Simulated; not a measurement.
# Monolayer PtS2 (1H type, a generated structure) with one Pt vacancy in a 2 × 2 cell: what a tunnelling microscope would see

Aim: relax monolayer PtS2 (1H type, a generated structure) with one Pt vacancy in a 2 × 2 cell, then simulate its STM images at several biases.

Method: DFT PBE+D3(BJ), scalar-relativistic, plane waves, PAW.

## 1. The structure to begin with

It takes space group P-6m2 (No. 187, hexagonal). Conventional cell: a = 3.120 Å, b = 3.120 Å, c = 19.929 Å, α = 90.00°, β = 90.00°, γ = 120.00°. Pt (site symmetry -6m2) has 6 S at 2.32 Å as nearest neighbours. Around S (site symmetry 3m) lie 3 Pt at 2.32 Å.

As a file:

```
CELL_PARAMETERS angstrom
3.11964 0.00000 0.00000
-1.55982 2.70169 0.00000
0.00000 0.00000 19.92879
ATOMIC_POSITIONS crystal
Pt 0.00000 0.00000 0.50000
S 0.33333 0.66667 0.57348
S 0.33333 0.66667 0.42652
```

Free-standing sheet.

## 2. Relaxing the sheet and its cell in the plane

File input.yaml:

```yaml
crystal:
  lattice:
    - [3.11964416, 0.0, 0.0]
    - [-1.55982208, 2.70169109, 0.0]
    - [0.0, 0.0, 19.9287899301]
  atoms:
    - { symbol: Pt, position: [0.0, 0.0, 0.5] }
    - { symbol: S, position: [0.33333333, 0.66666667, 0.573481379] }
    - { symbol: S, position: [0.33333333, 0.66666667, 0.426518621] }
basis:
  ecutwfc: 420.0
  fft_grid_basis: typed
kpoints:
  mp_grid: { grid: [12, 12, 1] }
hamiltonian:
  xc: pbe
  dispersion: d3bj
  pseudopotentials: { kind: paw }
scf:
  occupations: { method: gaussian, width: 0.05 }
output:
  forces: true
  eigenvalues: true
  stress: true
efield:
  axis: 3
  dipole_correction: true
  ramp_width: 0.04
relax:
  adjacent_minimum: "off"
  f_tol: 0.02
  max_steps: 60
  cell: { fix: [c, alpha, beta], stress_tol: 0.05 }
```

On the command line:

```
$ dft run input.yaml --threads 4 --pin off --max-ram 8847MiB --backend cpu --events-out ev --progress --plain --runs-dir out
```

Output:

```text
Warning: RAYON_NUM_THREADS=4 ignored (pool sized by the plan → 4); use --threads N
Engine: dft, aarch64-unknown-linux-gnu
Pseudopotentials: kind: paw
Pseudopotential: Pt, paw, valence charge 18, recommended cutoff 420 eV (normal), Pt.paw
Pseudopotential: S, paw, valence charge 6, recommended cutoff 420 eV (normal), S.paw
Functional definition: PBE
  parameter kappa = 0.804
  parameter beta = 0.06672455060314922
  exchange = pbe_x(kappa = kappa, mu = beta*pi^2/3)
  correlation = pbe_c(beta = beta)
Crystal: 3 atoms, lattice volume = 167.966 Å³
Basis set: ecut = 420 eV, 3247 PW (Γ), exchange–correlation on 48×48×270 points (8 copies of the dense FFT grid, shifted against one another)
Bands: 19, of which v1, the nominal top of the filled ones, is band 15 counted from 1 (14 counted from 0)
Symmetry: 6 space group operations
k-points: 19 of 144 (time reversal used)
Non-local potential: Pt, projectors of the file, l = 0: 3, l = 1: 2, l = 2: 2, l = 3: 1
Non-local potential: S, projectors of the file, l = 0: 2, l = 1: 2, l = 2: 2
PAW form: soft (Blöchl's): semilocal exchange-correlation on the pseudo side does not see the compensation charge
PAW one-centre angular grid: Pt, 590 points (default); XC on 64 Gauss nodes
PAW one-centre angular grid: S, 110 points (default); XC on 64 Gauss nodes
Initial density: superposition of atomic densities (neutral atoms: chi_scale 0, normalization atom), corrected by the library's trained network
Initial wavefunctions: pseudopotential atomic-orbital guess
Functional: x = pbe(κ = 0.804, μ = 0.2195149727645171), c = pbe(β = 0.06672455060314922)
SCF iter   1: F=—  HF=-14326.537770 eV  |F-HF|=—  |Δ(HF+E_count)|=         —  Δρ=6.58e-3  dr2=1.16e-1  ethr=1.77e-3  p=0.000 e·Å  D=1.56e-13 V/Å  ΔV_dip=-0.00 eV  dr2_dipole=4.72e-6  V_vac-E_F(+/−)=5.21/5.21 eV  ⟨swp⟩=9.9  Hψ=2547  notcnv=0
efield: sawtooth ramp at fractional position 0.9800 (placed from the atoms, in the widest stretch of the axis that holds none; the zero of the levels goes with the place), width 0.0400; the density the first Hamiltonian is built on has a dipole p = 0.000 e·Å; the dipole correction subtracts the counter field D = 1.56e-13 V/Å, which shifts the + side's vacuum level by -0.00 eV against the − side's; the planar-averaged density in the ramp window peaks in size at 6.1e-6 e/Å³
preconditioner: auto → LDOS  [metal: Δε(μ)=0.014 eV  Ē_g=9.694 eV  σ=0.050 eV  W_gap=0.15  n_scr=12 (ndim 8)  ℏωp=13.4 eV  f_vac=0.676  D(μ)=3.08/eV (n_scr^D=10)  β→1.0]
SCF iter   2: F=—  HF=-14326.517718 eV  |F-HF|=—  |Δ(HF+E_count)|=   2.01e-2  Δρ=3.10e-3  dr2=9.38e-3  ethr=3.86e-4  p=0.000 e·Å  D=1.33e-4 V/Å  ΔV_dip=-0.00 eV  dr2_dipole=9.27e-6  V_vac-E_F(+/−)=4.98/4.98 eV  ⟨swp⟩=3.8  Hψ=857  notcnv=0  defer=4
SCF iter   3: F=—  HF=-14326.519757 eV  |F-HF|=—  |Δ(HF+E_count)|=   2.04e-3  Δρ=1.24e-3  dr2=7.53e-3  ethr=3.13e-5  p=0.000 e·Å  D=3.32e-5 V/Å  ΔV_dip=-0.00 eV  dr2_dipole=1.33e-7  V_vac-E_F(+/−)=4.97/4.97 eV  ⟨swp⟩=2.9  Hψ=859  notcnv=0  defer=4
SCF iter   4: F=—  HF=-14326.518718 eV  |F-HF|=—  |Δ(HF+E_count)|=   1.04e-3  Δρ=5.62e-4  dr2=5.10e-4  ethr=2.51e-5  p=0.000 e·Å  D=3.36e-5 V/Å  ΔV_dip=-0.00 eV  dr2_dipole=3.05e-7  V_vac-E_F(+/−)=4.94/4.94 eV  ⟨swp⟩=2.3  Hψ=545  notcnv=0  defer=4
SCF iter   5: F=—  HF=-14326.518783 eV  |F-HF|=—  |Δ(HF+E_count)|=   6.50e-5  Δρ=1.23e-4  dr2=1.76e-5  ethr=1.70e-6  p=0.000 e·Å  D=1.28e-5 V/Å  ΔV_dip=-0.00 eV  dr2_dipole=3.31e-8  V_vac-E_F(+/−)=4.93/4.93 eV  ⟨swp⟩=2.2  Hψ=609  notcnv=0  defer=4
SCF iter   6: F=—  HF=-14326.518733 eV  |F-HF|=—  |Δ(HF+E_count)|=   5.02e-5  Δρ=2.02e-5  dr2=8.99e-7  ethr=5.85e-8  p=0.000 e·Å  D=3.93e-6 V/Å  ΔV_dip=-0.00 eV  dr2_dipole=1.76e-9  V_vac-E_F(+/−)=4.94/4.94 eV  ⟨swp⟩=2.2  Hψ=598  notcnv=0  defer=4
SCF iter   7: F=-14326.518734 eV  HF=-14326.518733 eV  |F-HF|=1.66e-7  |Δ(HF+E_count)|=   8.28e-7  Δρ=5.93e-6  dr2=9.13e-8  ethr=3.33e-10  p=0.000 e·Å  D=1.52e-6 V/Å  ΔV_dip=-0.00 eV  dr2_dipole=2.33e-10  V_vac-E_F(+/−)=4.94/4.94 eV  ⟨swp⟩=10.4  Hψ=2178  notcnv=0
SCF 1 converged in 7 iterations: F = -14326.518734 eV  dr2 = 9.13e-8
relax step   1: F+E_penalty+E_count = -14326.51873358 eV  Δ(F+E_penalty+E_count) = +0.000e0 eV  max|allowed force component| = 2.277e0 eV/Å  Δτ_max = 0.0000 Å  P = +8.362 GPa  Ω = 167.966 Å³  fix = [c, alpha, beta]  reactions: c +6.352 GPa  (7 SCF iters, dr2 threshold 1.00e-7 eV, accepted)
Crystal: 3 atoms, lattice volume = 185.081 Å³
Basis set: ecut = 420 eV, 3679 PW (Γ), exchange–correlation on 48×48×270 points (8 copies of the dense FFT grid, shifted against one another)
Initial density: handed on by an earlier stage of this run
Initial wavefunctions: those handed on with the density
iter 1 solved again at ethr=4.74e-4 eV; its pass at ethr=3.10e-3 eV (dr2=1.42e-1 eV) is discarded
SCF iter   1: F=—  HF=-14327.210345 eV  |F-HF|=—  |Δ(HF+E_count)|=         —  Δρ=6.78e-3  dr2=1.44e-1  ethr=4.74e-4  p=0.000 e·Å  D=1.52e-6 V/Å  ΔV_dip=-0.00 eV  dr2_dipole=5.87e-10  V_vac-E_F(+/−)=5.20/5.20 eV  ⟨swp⟩=1.2  Hψ=2672  notcnv=0
efield: sawtooth ramp at fractional position 0.9800 (handed on by an earlier solve), width 0.0400; the density the first Hamiltonian is built on has a dipole p = 0.000 e·Å; the dipole correction subtracts the counter field D = 1.52e-6 V/Å, which shifts the + side's vacuum level by -0.00 eV against the − side's; the planar-averaged density in the ramp window peaks in size at 1.2e-6 e/Å³
preconditioner: auto → LDOS  [insulator: Δε(μ)=0.084 eV  Ē_g=8.914 eV  σ=0.050 eV  W_gap=0.59  n_scr=12 (ndim 8)  ℏωp=12.8 eV  f_vac=0.670  D(μ)=2.16/eV (n_scr^D=8)  ε∞_Penn≈3.1  β→1.0]
SCF iter   2: F=—  HF=-14327.183768 eV  |F-HF|=—  |Δ(HF+E_count)|=   2.66e-2  Δρ=2.15e-3  dr2=5.97e-3  ethr=4.74e-4  p=-0.000 e·Å  D=-2.19e-7 V/Å  ΔV_dip=0.00 eV  dr2_dipole=3.58e-10  V_vac-E_F(+/−)=5.16/5.16 eV  ⟨swp⟩=2.9  Hψ=598  notcnv=0
SCF iter   3: F=—  HF=-14327.188218 eV  |F-HF|=—  |Δ(HF+E_count)|=   4.45e-3  Δρ=9.84e-4  dr2=4.72e-3  ethr=1.99e-5  p=0.000 e·Å  D=1.26e-6 V/Å  ΔV_dip=-0.00 eV  dr2_dipole=6.81e-10  V_vac-E_F(+/−)=5.18/5.18 eV  ⟨swp⟩=3.3  Hψ=916  notcnv=0  defer=4
SCF iter   4: F=—  HF=-14327.187003 eV  |F-HF|=—  |Δ(HF+E_count)|=   1.21e-3  Δρ=2.07e-4  dr2=6.74e-5  ethr=1.57e-5  p=-0.000 e·Å  D=-4.23e-8 V/Å  ΔV_dip=0.00 eV  dr2_dipole=1.40e-11  V_vac-E_F(+/−)=5.16/5.16 eV  ⟨swp⟩=2.0  Hψ=546  notcnv=0  defer=4
SCF iter   5: F=—  HF=-14327.187028 eV  |F-HF|=—  |Δ(HF+E_count)|=   2.44e-5  Δρ=2.69e-5  dr2=1.32e-6  ethr=2.25e-7  p=0.000 e·Å  D=5.31e-8 V/Å  ΔV_dip=-0.00 eV  dr2_dipole=8.52e-12  V_vac-E_F(+/−)=5.16/5.16 eV  ⟨swp⟩=2.6  Hψ=772  notcnv=0  defer=4
SCF iter   6: F=-14327.187038 eV  HF=-14327.187038 eV  |F-HF|=5.72e-7  |Δ(HF+E_count)|=   9.97e-6  Δρ=4.67e-6  dr2=2.27e-8  ethr=1.00e-9  p=-0.000 e·Å  D=-2.84e-7 V/Å  ΔV_dip=0.00 eV  dr2_dipole=5.17e-12  V_vac-E_F(+/−)=5.16/5.16 eV  ⟨swp⟩=10.2  Hψ=2037  notcnv=0
SCF 2 converged in 6 iterations: F = -14327.187038 eV  dr2 = 2.27e-8
relax step   2: F+E_penalty+E_count = -14327.18703838 eV  Δ(F+E_penalty+E_count) = -6.683e-1 eV  max|allowed force component| = 5.304e-2 eV/Å  Δτ_max = 0.0407 Å  P = +1.498 GPa  Ω = 185.081 Å³  energy of the carried Pulay correction = -1.252e-3 eV  fix = [c, alpha, beta]  reactions: c +0.131 GPa  (6 SCF iters, dr2 threshold 3.00e-7 eV, accepted)
Crystal: 3 atoms, lattice volume = 197.554 Å³
Basis set: ecut = 420 eV, 3907 PW (Γ), exchange–correlation on 48×48×270 points (8 copies of the dense FFT grid, shifted against one another)
iter 1 solved again at ethr=1.43e-4 eV; its pass at ethr=3.10e-3 eV (dr2=4.29e-2 eV) is discarded
SCF iter   1: F=—  HF=-14327.294730 eV  |F-HF|=—  |Δ(HF+E_count)|=         —  Δρ=4.26e-3  dr2=4.37e-2  ethr=1.43e-4  p=-0.000 e·Å  D=-2.84e-7 V/Å  ΔV_dip=0.00 eV  dr2_dipole=9.39e-12  V_vac-E_F(+/−)=5.19/5.19 eV  ⟨swp⟩=1.9  Hψ=2578  notcnv=0
efield: sawtooth ramp at fractional position 0.9800 (handed on by an earlier solve), width 0.0400; the density the first Hamiltonian is built on has a dipole p = -0.000 e·Å; the dipole correction subtracts the counter field D = -2.84e-7 V/Å, which shifts the + side's vacuum level by +0.00 eV against the − side's; the planar-averaged density in the ramp window peaks in size at 1.2e-6 e/Å³
preconditioner: auto → LDOS  [insulator: Δε(μ)=0.069 eV  Ē_g=8.770 eV  σ=0.050 eV  W_gap=0.57  n_scr=12 (ndim 8)  ℏωp=12.4 eV  f_vac=0.678  D(μ)=1.18/eV (n_scr^D=6)  ε∞_Penn≈3.0  β→1.0]
SCF iter   2: F=—  HF=-14327.287446 eV  |F-HF|=—  |Δ(HF+E_count)|=   7.28e-3  Δρ=7.75e-4  dr2=1.51e-3  ethr=1.43e-4  p=-0.000 e·Å  D=-2.07e-8 V/Å  ΔV_dip=0.00 eV  dr2_dipole=3.40e-11  V_vac-E_F(+/−)=5.17/5.17 eV  ⟨swp⟩=2.9  Hψ=585  notcnv=0
SCF iter   3: F=—  HF=-14327.288254 eV  |F-HF|=—  |Δ(HF+E_count)|=   8.09e-4  Δρ=2.53e-4  dr2=1.92e-4  ethr=5.02e-6  p=-0.000 e·Å  D=-4.94e-7 V/Å  ΔV_dip=0.00 eV  dr2_dipole=4.41e-11  V_vac-E_F(+/−)=5.18/5.18 eV  ⟨swp⟩=2.5  Hψ=670  notcnv=0
SCF iter   4: F=—  HF=-14327.288106 eV  |F-HF|=—  |Δ(HF+E_count)|=   1.48e-4  Δρ=4.27e-5  dr2=4.61e-6  ethr=6.40e-7  p=-0.000 e·Å  D=-8.96e-8 V/Å  ΔV_dip=0.00 eV  dr2_dipole=7.89e-12  V_vac-E_F(+/−)=5.18/5.18 eV  ⟨swp⟩=2.4  Hψ=529  notcnv=0
SCF iter   5: F=-14327.288105 eV  HF=-14327.288105 eV  |F-HF|=1.72e-7  |Δ(HF+E_count)|=   1.45e-6  Δρ=1.16e-5  dr2=2.48e-7  ethr=1.00e-9  p=-0.000 e·Å  D=-2.40e-7 V/Å  ΔV_dip=0.00 eV  dr2_dipole=2.56e-12  V_vac-E_F(+/−)=5.18/5.18 eV  ⟨swp⟩=8.9  Hψ=2176  notcnv=0
SCF 3 converged in 5 iterations: F = -14327.288105 eV  dr2 = 2.48e-7
relax step   3: F+E_penalty+E_count = -14327.28810514 eV  Δ(F+E_penalty+E_count) = -1.011e-1 eV  max|allowed force component| = 1.746e-2 eV/Å  Δτ_max = 0.0614 Å  P = +0.336 GPa  Ω = 197.554 Å³  energy of the carried Pulay correction = -2.091e-3 eV  fix = [c, alpha, beta]  reactions: c -0.052 GPa  (5 SCF iters, dr2 threshold 3.00e-7 eV, accepted)
[... 11 lines left out ...]
relax step   4: F+E_penalty+E_count = -14327.29654116 eV  Δ(F+E_penalty+E_count) = -8.436e-3 eV  max|allowed force component| = 3.724e-3 eV/Å  Δτ_max = 0.0263 Å  P = +0.016 GPa  Ω = 202.423 Å³  energy of the carried Pulay correction = -2.404e-3 eV  fix = [c, alpha, beta]  reactions: c -0.007 GPa  (5 SCF iters, dr2 threshold 3.00e-7 eV, accepted)
[... 11 lines left out ...]
relax step   5: F+E_penalty+E_count = -14327.30209015 eV  Δ(F+E_penalty+E_count) = -5.549e-3 eV  max|allowed force component| = 2.655e-3 eV/Å  Δτ_max = 0.0000 Å  P = +0.065 GPa  Ω = 202.423 Å³  fix = [c, alpha, beta]  reactions: c +0.002 GPa  stress off target by 9.66e-2 GPa on what of the cell is left free  SCF on the basis re-selected at this cell (its energy is not comparable with the rows above)  (6 SCF iters)
[... 11 lines left out ...]
relax step   6: F+E_penalty+E_count = -14327.30232072 eV  Δ(F+E_penalty+E_count) = -2.306e-4 eV  max|allowed force component| = 1.988e-3 eV/Å  Δτ_max = 0.0042 Å  P = +0.008 GPa  Ω = 203.275 Å³  energy of the carried Pulay correction = -3.646e-5 eV  fix = [c, alpha, beta]  reactions: c +0.001 GPa  (5 SCF iters, dr2 threshold 2.33e-8 eV, accepted)
iter 1 solved again at ethr=1.10e-6 eV; its pass at ethr=3.10e-3 eV (dr2=3.31e-4 eV) is discarded
SCF iter   1: F=—  HF=-14327.302319 eV  |F-HF|=—  |Δ(HF+E_count)|=         —  Δρ=1.22e-5  dr2=1.10e-8  ethr=1.10e-6  p=-0.000 e·Å  D=-7.83e-8 V/Å  ΔV_dip=0.00 eV  dr2_dipole=1.19e-11  V_vac-E_F(+/−)=5.17/5.17 eV  ⟨swp⟩=4.1  Hψ=3388  notcnv=0
efield: sawtooth ramp at fractional position 0.9800 (handed on by an earlier solve), width 0.0400; the density the first Hamiltonian is built on has a dipole p = -0.000 e·Å; the dipole correction subtracts the counter field D = -7.83e-8 V/Å, which shifts the + side's vacuum level by +0.00 eV against the − side's; the planar-averaged density in the ramp window peaks in size at 9.9e-7 e/Å³
eigensolver tolerance schedule: the retry pair's looser diagonalisation over-reported the residual by 30234.78 of it (diagonalisation noise at an unbounded share of the residual, at the tolerance the schedule requests for it); recorded, not acted on — ethr = c·dr2/N_el stays at c = 1.0e-1
preconditioner: auto → LDOS  [insulator: Δε(μ)=0.086 eV  Ē_g=8.706 eV  σ=0.050 eV  W_gap=0.63  n_scr=12 (ndim 8)  ℏωp=12.2 eV  f_vac=0.681  D(μ)=1.03/eV (n_scr^D=6)  ε∞_Penn≈3.0  β→1.0]
SCF iter   2: F=—  HF=-14327.302352 eV  |F-HF|=—  |Δ(HF+E_count)|=   3.29e-5  Δρ=1.53e-6  dr2=4.24e-9  ethr=3.65e-11  p=0.000 e·Å  D=3.04e-7 V/Å  ΔV_dip=-0.00 eV  dr2_dipole=8.26e-11  V_vac-E_F(+/−)=5.17/5.17 eV  ⟨swp⟩=4.2  Hψ=1129  notcnv=0
SCF iter   3: F=—  HF=-14327.302351 eV  |F-HF|=—  |Δ(HF+E_count)|=   5.55e-7  Δρ=6.22e-7  dr2=9.32e-10  ethr=1.41e-11  p=-0.000 e·Å  D=-3.85e-7 V/Å  ΔV_dip=0.00 eV  dr2_dipole=4.28e-11  V_vac-E_F(+/−)=5.17/5.17 eV  ⟨swp⟩=3.1  Hψ=728  notcnv=0
SCF iter   4: F=—  HF=-14327.302352 eV  |F-HF|=—  |Δ(HF+E_count)|=   5.01e-7  Δρ=1.46e-7  dr2=4.27e-11  ethr=3.11e-12  p=0.000 e·Å  D=9.07e-9 V/Å  ΔV_dip=-0.00 eV  dr2_dipole=4.59e-12  V_vac-E_F(+/−)=5.17/5.17 eV  ⟨swp⟩=2.4  Hψ=531  notcnv=0
SCF iter   5: F=-14327.302352 eV  HF=-14327.302352 eV  |F-HF|=1.25e-8  |Δ(HF+E_count)|=   4.26e-8  Δρ=5.90e-8  dr2=2.06e-11  ethr=1.00e-12  p=-0.000 e·Å  D=-1.70e-7 V/Å  ΔV_dip=0.00 eV  dr2_dipole=3.85e-12  V_vac-E_F(+/−)=5.17/5.17 eV  ⟨swp⟩=9.6  Hψ=2226  notcnv=0
SCF 7 converged in 5 iterations: F = -14327.302352 eV  dr2 = 2.06e-11
relax step   7: F+E_penalty+E_count = -14327.30235184 eV  Δ(F+E_penalty+E_count) = -3.113e-5 eV  max|allowed force component| = 1.966e-3 eV/Å  Δτ_max = 0.0000 Å  P = +0.008 GPa  Ω = 203.275 Å³  fix = [c, alpha, beta]  reactions: c +0.001 GPa  stress off target by 1.10e-2 GPa on what of the cell is left free  SCF on the basis re-selected at this cell (its energy is not comparable with the rows above)  (5 SCF iters)
basis re-selected at this cell: Δ(F+E_penalty+E_count) = -3.113e-5 eV, ΔP = -0.000 GPa vs the last step (what re-selecting the basis moved, of the pressure what is left beyond the Pulay correction that the steps carried, after the strain that the cell walked since its last selection, with what the two solves' SCF thresholds leave and, on support functions, any second-order correction that the steps lacked; it is no measure of the basis error at this ecutwfc). This SCF's stress stands 1.10e-2 GPa from its target on what of the cell is left free (relax.cell.stress_tol is 5.00e-2 GPa) and its largest allowed force component is 1.97e-3 eV/Å (relax.f_tol is 2.00e-2 eV/Å): within both
SCF converged after 5 iterations
Free energy (F): -14327.302352 eV
Harris-Foulkes:  -14327.302352 eV  (|F-HF|=1.25e-8)
Internal energy: -14327.301062 eV  (E = F + TS)
E sigma→0 (E₀):  -14327.301707 eV
Entropy (-TS):   -0.001290 eV (-0.430 meV/atom)
Fermi energy:    -0.731315 eV
Dipole field:    D = 0.000002 V/Å  (p = 0.000003 e·Å, saw-weighted, corrected)
Work function:   Φ+ = 5.1685 eV   Φ− = 5.1685 eV
Levels:          The Fermi level and band energies are counted from a zero that moves with the ramp; work functions are not
--- Per-component energies (eV) ---
  E_band       = -666.274273
  E_kinetic    = 847.748388
  E_local      = -20340.789142  (includes V_loc(G=0)·N_el)
  E_nonlocal   = 257.289820
  E_hartree    = 9671.343119
  E_xc         = -453.914408
  E_vxc        = -474.950525  (∫ρ·V_xc dr)
  E_paw        = -10654.377509  (= ΣΔE_a)
  E_vpaw       = -298.259232  (= ΣTr[D̂ρ^β])
  E_aug_tail   = 0.000208  (compensation charges beyond the density's cutoff)
  E_efield     = 0.000000  (sawtooth field / dipole correction)
  E_vefield    = 0.000000  (∫n·V_field dr)
  E_ewald      = 6346.250912
  E_disp       = -0.852449  (pairwise vdW)
  E_smearing   = -0.001290  (= −TS)
  E_closure    = -0.000000  (closes the sum)
  Σ components = -14327.302352   (vs F -14327.302352, Δ=0.00e0)
--- Forces (eV/Å), atoms counted from 1 ---
  atom   1  Pt     0.00000000     0.00000000     0.00000398
  atom   2  S      0.00000000    -0.00000000     0.00196235
  atom   3  S      0.00000000    -0.00000000    -0.00196640
  max |Σ_I F_I| component: 6.72e-8 eV/Å
--- Stress (GPa, compression-positive) ---
        0.010970      -0.000000      -0.000000
       -0.000000       0.010970       0.000000
       -0.000000       0.000000       0.000732
  P = ⅓ Tr σ = 0.0076 GPa (0.076 kbar)
--- Band table (eV; the first three rows and the last of 19) ---
  k-point 0: bands = ["-99.9434", "-54.4358", "-54.0310", "-54.0310", "-15.9988", "-14.0721", "-7.5096", "-6.1573", "-6.1573", "-5.4246", "-5.4246", "-3.2224", "-2.5635", "-0.3943", "-0.3943", "-0.0159", "-0.0159", "2.4826", "3.9825"]
  k-point 1: bands = ["-99.9434", "-54.4355", "-54.0332", "-54.0316", "-15.9223", "-14.0447", "-7.4295", "-6.2655", "-6.0766", "-5.4995", "-5.4987", "-3.3161", "-2.4749", "-0.6044", "-0.3033", "-0.2886", "-0.1645", "2.8782", "4.1000"]
  k-point 2: bands = ["-99.9433", "-54.4348", "-54.0390", "-54.0331", "-15.7052", "-13.9678", "-7.2406", "-6.5002", "-5.8425", "-5.6904", "-5.6804", "-3.6000", "-2.4045", "-0.8941", "-0.8036", "-0.5546", "-0.0726", "3.6749", "4.4336"]
  k-point 18: bands = ["-99.9426", "-54.4312", "-54.0551", "-54.0517", "-14.4552", "-13.5305", "-7.4370", "-7.1230", "-5.8726", "-5.8535", "-4.5458", "-4.3666", "-4.0443", "-3.7612", "-1.2481", "-0.0819", "0.4461", "4.2398", "4.5488"]
--- Relaxed structure (5 steps of the walk, 5 accepted, 2 SCFs on fresh bases) ---
  F+E_penalty+E_count = -14327.30235184 eV   max|allowed force component| = 1.966e-3 eV/Å   (the final SCF, on the basis selected at the relaxed cell)
  cell:  # Å, volume = 203.2751 Å³
    - [3.4319129994239876, -1.4519234567705649e-34, 6.326912560425387e-131]
    - [-1.7159564997119938, 2.9721238410792226, 5.268086826765902e-131]
    - [4.0417337662152445e-130, 6.219454618036093e-130, 19.9287899301]
  atoms:
    - { symbol: Pt, position: [3.7007434429898743e-17, 3.2895496857430804e-17, 0.49999998687531927] }
    - { symbol: S, position: [0.3333333333333333, 0.6666666666666666, 0.570914166003995] }
    - { symbol: S, position: [0.3333333333333333, 0.6666666666666666, 0.4290858471206857] }
```

Run time: 13 s. Hardware: 4 threads of Arm Neoverse V1, shared host; peak memory 0.47 GiB.

The steps of the relaxation:

| step | E - E(step 1) (eV/cell) | largest force component (eV/Å) |
| --- | --- | --- |
| 1 | 0.0000 | 2.2772 |
| 2 | -0.6683 | 0.0530 |
| 3 | -0.7694 | 0.0175 |
| 4 | -0.7778 | 0.0037 |
| 5 | -0.7834 | 0.0027 |
| 6 | -0.7836 | 0.0020 |
| 7 | -0.7836 | 0.0020 |

Step 1 is the start. Steps 5, 7 each repeat the geometry before them on a plane-wave basis chosen anew, so the energy can jump there without any move.


|  | before | after | change |
| --- | --- | --- | --- |
| a (Å) | 3.120 | 3.432 | +10.0 % |
| b (Å) | 3.120 | 3.432 | +10.0 % |
| γ (°) | 120.00 | 120.00 | -0.0 % |
| thickness between outer atoms (Å) | 2.929 | 2.826 | -3.5 % |

The cell repeats along c, and a dipole correction in the vacuum removes the field between the copies.

From the log: work function 5.17 eV.

## 3. The cell for the images

Pt vacancy before relaxation. Its planes from the bottom up:

```
plane  atoms per cell  height over the lowest (Å)
    1              S4                        0.00
    2             Pt3                        1.41
    3              S4                        2.83
```

(Continued in part 2 of 3.)
